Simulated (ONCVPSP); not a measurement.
**Al: generating and testing an ONCV potential**

Do these settings give a usable potential? It is generated, then checked for transferability, scattering, ghosts and hardness.

The numbers are computed with ONCVPSP 4.0.1 (LDA (Perdew-Wang 92), non-relativistic, spin-unpolarised reference atom).

## 1. The atom and the settings

Typed settings, in words:

- element: aluminium (Al, Z = 13)
- type: optimised norm-conserving Vanderbilt (ONCV)
- frozen core: [He]
- valence charge: 11
- reference configuration: 2s2 2p6 3s1 3p2
- partial waves: 2s+3s: rc 1.00 bohr, ncon 4, nbas 7, qcut 9.9 1/bohr, 3 projectors, debl 0.5 Ha; 2p+3p: rc 0.90 bohr, ncon 4, nbas 9, qcut 14.2 1/bohr, 2 projectors
- local potential: polynomial inside 0.70 bohr (lpopt 5, dvloc0 6 Ha)
- core correction: polynomial model core, fcfact 0.4

An earlier all-electron run gives the scale for the radii.

All-electron outer shells of the reference configuration (LDA (PZ), non-relativistic, ld1.x):

| shell | level (eV) | outermost node (bohr) | outermost maximum (bohr) |
| --- | --- | --- | --- |
| 1s | -1502.68 | – | 0.08 |
| 2s | -108.82 | 0.17 | 0.50 |
| 2p | -71.50 | – | 0.43 |
| 3s | -8.64 | 0.80 | 2.03 |
| 3p | -3.41 | 0.81 | 2.55 |

## 2. The generation run

Al.dat reads:

```
# ATOM AND REFERENCE CONFIGURATION
# atsym  z   nc   nv     iexc    psfile
  Al 13.00    1    4  -001012      upf
#
#   n    l    f
    1    0    2.00
    2    0    2.00
    2    1    6.00
    3    0    1.00
    3    1    2.00
#
# PSEUDOPOTENTIAL AND OPTIMIZATION
# lmax
    1
#
#   l,   rc,      ep,       ncon, nbas, qcut
    0    1.00    0.00    4    7    9.90
    1    0.90    0.00    4    9   14.20
#
# LOCAL POTENTIAL
# lloc, lpopt,  rc(5),   dvloc0
    4    5    0.70    6.00
#
# VANDERBILT-KLEINMAN-BYLANDER PROJECTORs
# l, nproj, debl
    0    3    0.50
    1    2    1.70
#
# MODEL CORE CHARGE
# icmod, fcfact, rcfact
    1    0.40    0.00
#
# LOG DERIVATIVE ANALYSIS
# epsh1, epsh2, depsh
   -5.00    5.00    0.04
#
# OUTPUT GRID
# rlmax, drl
    6.00    0.01
#
# TEST CONFIGURATIONS
# ncnf
    4
# nvcnf
#   n    l    f
    4
    2    0    2.00
    2    1    6.00
    3    0    2.00
    3    1    1.00
#
    4
    2    0    2.00
    2    1    6.00
    3    0    2.00
    3    1    0.00
#
    4
    2    0    2.00
    2    1    6.00
    3    0    1.00
    3    1    0.00
#
    4
    2    0    1.00
    2    1    6.00
    3    0    2.00
    3    1    1.00
#
```

Started as:

```
$ oncvpspnr.x < Al.dat > Al.out
```

What the program wrote to Al.out (without the consistency checks and plot data):

```text
ONCVPSP  (Optimized Norm-Conservinng Vanderbilt PSeudopotential)
scalar-relativistic version 4.0.1

#   n    l    f        energy (Ha)
    1    0    2.00    -5.5222167E+01
    2    0    2.00    -3.9994682E+00
    2    1    6.00    -2.6281410E+00
    3    0    1.00    -3.1720533E-01
    3    1    2.00    -1.2527440E-01

Reference configufation results
  iterations    23
  all-electron total energy (Ha)   -2.41122810D+02

Begin loop to  construct optimized pseudo wave functions
and semi-local pseudopoentials for all angular momenta

   Wellstate for l =  0  n =  4
     eigenvalue =   0.1828
     asymptotic potential =   0.6828
     half-point radius =  7.3647

Calculating optimized projector #   1

 for l=   0

    Fraction of norm inside rc  0.902316
    Optimizing pswf for qcut=   9.89 a_B^-1,  ecut=  48.92 Ha
    Residual kinetic energy error=  1.78D-05 Ha

    Energy error per electron        Cutoff
         Ha          eV             Ha
         0.01000     0.27211       18.68
         0.00100     0.02721       24.13
         0.00010     0.00272       30.46
         0.00001     0.00027       71.90

Calculating optimized projector #   2

 for l=   0

    Fraction of norm inside rc  0.036098
    Optimizing pswf for qcut=   9.89 a_B^-1,  ecut=  48.92 Ha
    Residual kinetic energy error=  1.86D-05 Ha

    Energy error per electron        Cutoff
         Ha          eV             Ha
         0.01000     0.27211       13.20
         0.00100     0.02721       19.09
         0.00010     0.00272       34.08
         0.00001     0.00027       55.11

Calculating optimized projector #   3

 for l=   0

    Fraction of norm inside rc  0.015829
    Optimizing pswf for qcut=   9.89 a_B^-1,  ecut=  48.92 Ha
    Residual kinetic energy error=  9.56D-06 Ha

    Energy error per electron        Cutoff
         Ha          eV             Ha
         0.01000     0.27211       11.21
         0.00100     0.02721       17.32
         0.00010     0.00272       23.79
         0.00001     0.00027       48.59

Calculating optimized projector #   1

 for l=   1

    Fraction of norm inside rc  0.843003
    Optimizing pswf for qcut=  14.22 a_B^-1,  ecut= 101.14 Ha
    Residual kinetic energy error=  3.90D-05 Ha

    Energy error per electron        Cutoff
         Ha          eV             Ha
         0.01000     0.27211       71.16
         0.00100     0.02721       84.41
         0.00010     0.00272       95.85
         0.00001     0.00027      234.95

Calculating optimized projector #   2

 for l=   1

    Fraction of norm inside rc  0.020516
    Optimizing pswf for qcut=  14.22 a_B^-1,  ecut= 101.14 Ha
    Residual kinetic energy error=  5.50D-06 Ha

    Energy error per electron        Cutoff
         Ha          eV             Ha
         0.01000     0.27211       50.22
         0.00100     0.02721       70.43
         0.00010     0.00272       85.47
         0.00001     0.00027       98.10

Construct Vanderbilt / Kleinmman-Bylander projectors

B matrix Hermiticity error, ll=   0
   1   2    7.3900E-09
   1   3   -5.0040E-09
   2   3    8.0974E-11

  Orthonormal projector coefficients -5.3008E+02  4.1095E+00 -7.0036E-01

B matrix Hermiticity error, ll=   1
   1   2   -1.0458E-08

  Orthonormal projector coefficients -1.6355E+01 -4.5902E+00

Model core correction analysis
  based on d2Exc/dn_idn_j

d2excae - all-electron derivatives

   -7.135426D-02   -6.584984D-02   -2.977519D-03   -1.560062D-03
   -6.585049D-02   -7.037698D-02   -2.958453D-03   -1.931458D-03
   -2.977707D-03   -2.958631D-03   -1.645366D-04   -9.059726D-05
   -1.560154D-03   -1.931567D-03   -9.059727D-05   -6.561610D-05

d2excps - pseudofunction derivatives with no core correction

   -7.347998D-02   -7.132773D-02   -3.327501D-03   -1.916480D-03
   -7.132791D-02   -7.326533D-02   -3.216944D-03   -2.018674D-03
   -3.327802D-03   -3.217151D-03   -1.978329D-04   -1.102339D-04
   -1.916607D-03   -2.018807D-03   -1.102339D-04   -6.889604D-05

rms 2nd derivative error    2.143605E-03

Polynomial model core charge

d2excps - pseudofunction derivatives with core correction

   -6.720644D-02   -6.800144D-02   -2.849362D-03   -1.764924D-03
   -6.800117D-02   -7.094176D-02   -2.969279D-03   -1.915094D-03
   -2.849500D-03   -2.969456D-03   -1.612942D-04   -9.890461D-05
   -1.765011D-03   -1.915212D-03   -9.890462D-05   -6.425357D-05

rms 2nd derivative error    1.296532E-03

Pseudoatom total energy  -80.069670

Diagnostic tests using Vanderbilt-Kleinman-Bylander pseudopotentials
  1 or more projectors used as specified by nproj input data

   l    rcore       rmatch      e in        delta e   norm test  slope test

   0   1.0036768   1.0341506  -3.9994682   0.0000003   1.0000001   1.0000001
   0   1.0036768   1.0341506  -0.3172053   0.0000000   1.0000000   1.0000000
   0   1.0036768   1.0341506   0.1827947  -0.0000000   1.0000000   1.0000000

   1   0.9012188   0.9285817  -2.6281410  -0.0000011   0.9999997   0.9999994
   1   0.9012188   0.9285817  -0.1252744   0.0000000   1.0000000   1.0000000

 Testing for bound ghosts
   n   l    E NL Schr. Eq   E Basis Diag.   E Cutoff

       0                     -394.159313    261.24  WARNING - GHOST(-)
   1   0       -3.999468       -3.999419    261.24
   2   0       -0.317205        0.019729    261.24

   2   1       -2.628142       -2.627255    486.75
   3   1       -0.125274        0.600753    486.75

 Testing for highly-localized positive-energy ghosts
       l    <radius>/rc     E Basis Diag.   E Cutoff

Test configuration 0

   n   l     f        eae           eps        diff
   1   0  2.0000  -55.22216679
   2   0  2.0000   -3.99946816   -3.99946791    2.51D-07
   2   1  6.0000   -2.62814102   -2.62814207   -1.05D-06
   3   0  1.0000   -0.31720533   -0.31720533    0.00D+00
   3   1  2.0000   -0.12527440   -0.12527440    0.00D+00

    Total energies and differences
      AE_ref= -2.41122810D+02  AE_tst= -2.41122810D+02  dif=  0.00D+00
      PS_ref= -8.00696698D+01  PS_tst= -8.00696698D+01  dif= -1.42D-14
      PSP excitation error=  1.42D-14

Test configuration 1

   n   l     f        eae           eps        diff
   1   0  2.0000  -55.15579831
   2   0  2.0000   -3.93454185   -3.93389746    6.44D-04
   2   1  6.0000   -2.56374213   -2.56289161    8.51D-04
   3   0  2.0000   -0.28688927   -0.28688010    9.17D-06
   3   1  1.0000   -0.10258739   -0.10257901    8.38D-06

    Total energies and differences
      AE_ref= -2.41122810D+02  AE_tst= -2.41311032D+02  dif= -1.88D-01
      PS_ref= -8.00696698D+01  PS_tst= -8.02578924D+01  dif= -1.88D-01
      PSP excitation error=  2.34D-07

Test configuration 2

   n   l     f        eae           eps        diff
   1   0  2.0000  -55.46904714
   2   0  2.0000   -4.24201955   -4.24126838    7.51D-04
   2   1  6.0000   -2.87163741   -2.87020089    1.44D-03
   3   0  2.0000   -0.54719689   -0.54716512    3.18D-05

    Total energies and differences
      AE_ref= -2.41122810D+02  AE_tst= -2.41096022D+02  dif=  2.68D-02
      PS_ref= -8.00696698D+01  PS_tst= -8.00429099D+01  dif=  2.68D-02
      PSP excitation error=  2.73D-05

Test configuration 3

   n   l     f        eae           eps        diff
   1   0  2.0000  -55.93362058
   2   0  2.0000   -4.69254305   -4.69271632   -1.73D-04
   2   1  6.0000   -3.32214002   -3.32100302    1.14D-03
   3   0  1.0000   -0.87776116   -0.87777549   -1.43D-05

    Total energies and differences
      AE_ref= -2.41122810D+02  AE_tst= -2.40385444D+02  dif=  7.37D-01
      PS_ref= -8.00696698D+01  PS_tst= -7.93323464D+01  dif=  7.37D-01
      PSP excitation error=  4.24D-05

Test configuration 4

   n   l     f        eae           eps        diff
   1   0  2.0000  -56.36878376
   2   0  1.0000   -4.87629702   -4.89766881   -2.14D-02
   2   1  6.0000   -3.52320697   -3.53009211   -6.89D-03
   3   0  2.0000   -0.66959494   -0.67067250   -1.08D-03
   3   1  1.0000   -0.42628605   -0.42631223   -2.62D-05

    Total energies and differences
      AE_ref= -2.41122810D+02  AE_tst= -2.36916269D+02  dif=  4.21D+00
      PS_ref= -8.00696698D+01  PS_tst= -7.58535565D+01  dif=  4.22D+00
      PSP excitation error= -9.57D-03
```

The banner says scalar-relativistic, but this is the non-relativistic program.

Run time: 3.4 s. Hardware: 1 thread, shared host.

All-electron and pseudo partial waves u(r) = r·R(r), from the program's wave files:

| r (bohr) | 2s AE | 2s PS | 2p AE | 2p PS |
| --- | --- | --- | --- | --- |
| 0.050 | -0.5818 | 0.1978 | 0.1249 | 0.0465 |
| 0.100 | -0.4773 | 0.3899 | 0.3696 | 0.1783 |
| 0.150 | -0.1260 | 0.5709 | 0.6241 | 0.3742 |
| 0.200 | 0.2695 | 0.7359 | 0.8427 | 0.6044 |
| 0.250 | 0.6214 | 0.8807 | 1.0103 | 0.8367 |
| 0.300 | 0.8974 | 1.0018 | 1.1260 | 1.0411 |
| 0.350 | 1.0946 | 1.0975 | 1.1961 | 1.1969 |
| 0.400 | 1.2193 | 1.1663 | 1.2277 | 1.2921 |
| 0.450 | 1.2854 | 1.2090 | 1.2297 | 1.3286 |
| 0.500 | 1.3042 | 1.2263 | 1.2088 | 1.3140 |
| 0.550 | 1.2883 | 1.2209 | 1.1714 | 1.2631 |
| 0.600 | 1.2473 | 1.1954 | 1.1226 | 1.1904 |
| 0.650 | 1.1887 | 1.1529 | 1.0661 | 1.1084 |
| 0.700 | 1.1192 | 1.0971 | 1.0050 | 1.0264 |
| 0.750 | 1.0433 | 1.0314 | 0.9417 | 0.9498 |
| 0.800 | 0.9648 | 0.9595 | 0.8779 | 0.8797 |
| 0.850 | 0.8862 | 0.8844 | 0.8149 | 0.8150 |
| 0.900 | 0.8094 | 0.8090 | 0.7536 | 0.7536 |
| 0.950 | 0.7356 | 0.7356 | 0.6947 | 0.6947 |
| 1.000 | 0.6658 | 0.6658 | 0.6386 | 0.6386 |
| 1.050 | 0.6005 | 0.6005 | 0.5856 | 0.5856 |
| 1.100 | 0.5399 | 0.5399 | 0.5358 | 0.5358 |
| 1.150 | 0.4840 | 0.4840 | 0.4894 | 0.4894 |
| 1.200 | 0.4329 | 0.4329 | 0.4462 | 0.4462 |
| 1.250 | 0.3863 | 0.3863 | 0.4062 | 0.4062 |
| 1.300 | 0.3441 | 0.3441 | 0.3693 | 0.3693 |

Densities times 4π (e/bohr³); a dash where the program caps the true core:

| r (bohr) | pseudo valence | true core | model core |
| --- | --- | --- | --- |
| 0.050 | 37.8 | – | 552.1 |
| 0.150 | 67.98 | 365.8 | 266.7 |
| 0.250 | 93.93 | 31.23 | 31.23 |
| 0.350 | 91.4 | 2.809 | 2.809 |
| 0.450 | 67.69 | 0.262 | 0.262 |
| 0.550 | 41.95 | 0.02539 | 0.02539 |
| 0.650 | 23.88 | 0.002492 | 0.002492 |
| 0.750 | 13.43 | 0.0002506 | 0.0002506 |
| 0.850 | 7.69 | 2.545e-05 | 2.545e-05 |
| 0.950 | 4.457 | 2.666e-06 | 2.666e-06 |
| 1.050 | 2.631 | 2.73e-07 | 2.73e-07 |
| 1.150 | 1.611 | 0 | 0 |
| 1.250 | 1.044 | 0 | 0 |

## 3. Transferability, from the output's test configurations

The tests as a table, with energies relative to 2s2 2p6 3s1 3p2.

| valence configuration | charge | ΔE all-electron (eV) | error AE − PS (meV) |
| --- | --- | --- | --- |
| 2s2 2p6 3s2 3p1 | 0 | -5.122 | 0.0 |
| 2s2 2p6 3s2 3p0 | +1 | 0.729 | +0.7 |
| 2s2 2p6 3s1 3p0 | +2 | 20.065 | +1.2 |
| 2s1 2p6 3s2 3p1 | +1 | 114.466 | -260 |

## 4. Scattering by logarithmic derivatives

Taken from the files of the generation run. The phase is arctan(r·R′/R) of the radial function R, unwrapped, with energies in Ha. A pole is an energy at which the radial function vanishes at the test radius. The pseudo phase is shifted by a multiple of π to meet the all-electron one at the reference energy. Levels narrower than the energy grid can be missing from the poles. The last column is the largest difference on the grid between −0.5 and +0.5 Ha.

| channel | radius (bohr) | reference (Ha) | poles AE | poles PS | window around the reference with phases within 0.05 rad (Ha) | largest difference near zero (rad) |
| --- | --- | --- | --- | --- | --- | --- |
| s | 1.02 | -0.32 | -2.77 | -2.77 | the whole range | 0.000 |
| p | 0.91 | -0.13 | -1.04 | -1.04 | the whole range | 0.000 |

Phases (rad) along the scan:

| E (Ha) | p AE | p PS | s AE | s PS |
| --- | --- | --- | --- | --- |
| -4.96 | 0.479 | 0.479 | -0.533 | -0.533 |
| -4.48 | 0.178 | 0.178 | -0.989 | -0.989 |
| -4.00 | -0.233 | -0.233 | -1.257 | -1.257 |
| -3.52 | -0.660 | -0.660 | -1.418 | -1.418 |
| -3.04 | -0.990 | -0.990 | -1.525 | -1.525 |
| -2.56 | -1.213 | -1.213 | -1.604 | -1.604 |
| -2.08 | -1.364 | -1.364 | -1.667 | -1.667 |
| -1.60 | -1.474 | -1.474 | -1.721 | -1.721 |
| -1.12 | -1.558 | -1.558 | -1.772 | -1.772 |
| -0.64 | -1.627 | -1.627 | -1.822 | -1.822 |
| -0.16 | -1.688 | -1.688 | -1.875 | -1.875 |
| 0.32 | -1.744 | -1.744 | -1.932 | -1.932 |
| 0.80 | -1.799 | -1.799 | -1.998 | -1.998 |
| 1.28 | -1.856 | -1.856 | -2.077 | -2.077 |
| 1.76 | -1.917 | -1.917 | -2.176 | -2.176 |
| 2.24 | -1.986 | -1.986 | -2.304 | -2.304 |
| 2.72 | -2.067 | -2.067 | -2.474 | -2.474 |
| 3.20 | -2.166 | -2.165 | -2.700 | -2.700 |
| 3.68 | -2.290 | -2.289 | -2.985 | -2.985 |
| 4.16 | -2.451 | -2.449 | -3.300 | -3.300 |
| 4.64 | -2.659 | -2.655 | -3.592 | -3.592 |

## 5. Plane-wave cutoff and ghosts

From the same output: the cutoffs (Ha) at which the residual kinetic energy of the hardest occupied pseudo-wave falls to 1 and 0.1 mHa per electron are 84 Ha and 96 Ha.

The program's own ghost test: GHOST(-) flagged for s at -10725.6 eV; no localised positive-energy state flagged.

Cutoff (Ha) at which the first wave of each channel reaches a given error (Ha per electron):

| error | s | p |
| --- | --- | --- |
| 1.0e-02 | 18.7 | 71.2 |
| 3.2e-03 | 21.6 | 78.6 |
| 1.0e-03 | 24.1 | 84.4 |
| 3.2e-04 | 26.6 | 90.4 |
| 1.0e-04 | 30.5 | 95.8 |
| 3.2e-05 | 44.2 | 104.7 |
| 1.0e-05 | 71.9 | 235.0 |

## 6. What came out

| quantity | value |
| --- | --- |
| cutoffs for 1 and 0.1 mHa per electron, occupied waves | 84 Ha and 96 Ha |
| bound ghosts | s at -10725.62 eV |
| GHOST(+) flags | none at low energy |
| largest test error (AE − PS) | -260 meV, for 2s1 2p6 3s2 3p1 |
| largest phase difference near zero energy, channels read | 0.000 rad |
| rms error of d²Exc/dn², without and with the model core | 2.14 and 1.30 mHa |

What this shows: It has a bound ghost (s), a state that the atom doesn't have, and that rules the file out. The worst unpolarised test, 2s1 2p6 3s2 3p1, is off by 260 meV on 114.5 eV; by total energies transferability rates as fair for so large an energy. That test lies far up in energy; among those under 40 eV, nearer to bonding, the largest error is 1.2 meV. It counts as very hard, with 84 Ha needed at the looser tolerance. At the looser tolerance the 2p wave is the slowest; 3p needs 70 Ha. Near zero energy the phases of the channels with partial waves agree within 0.001 rad. These are tests on the free atom; a crystal test is still owed.
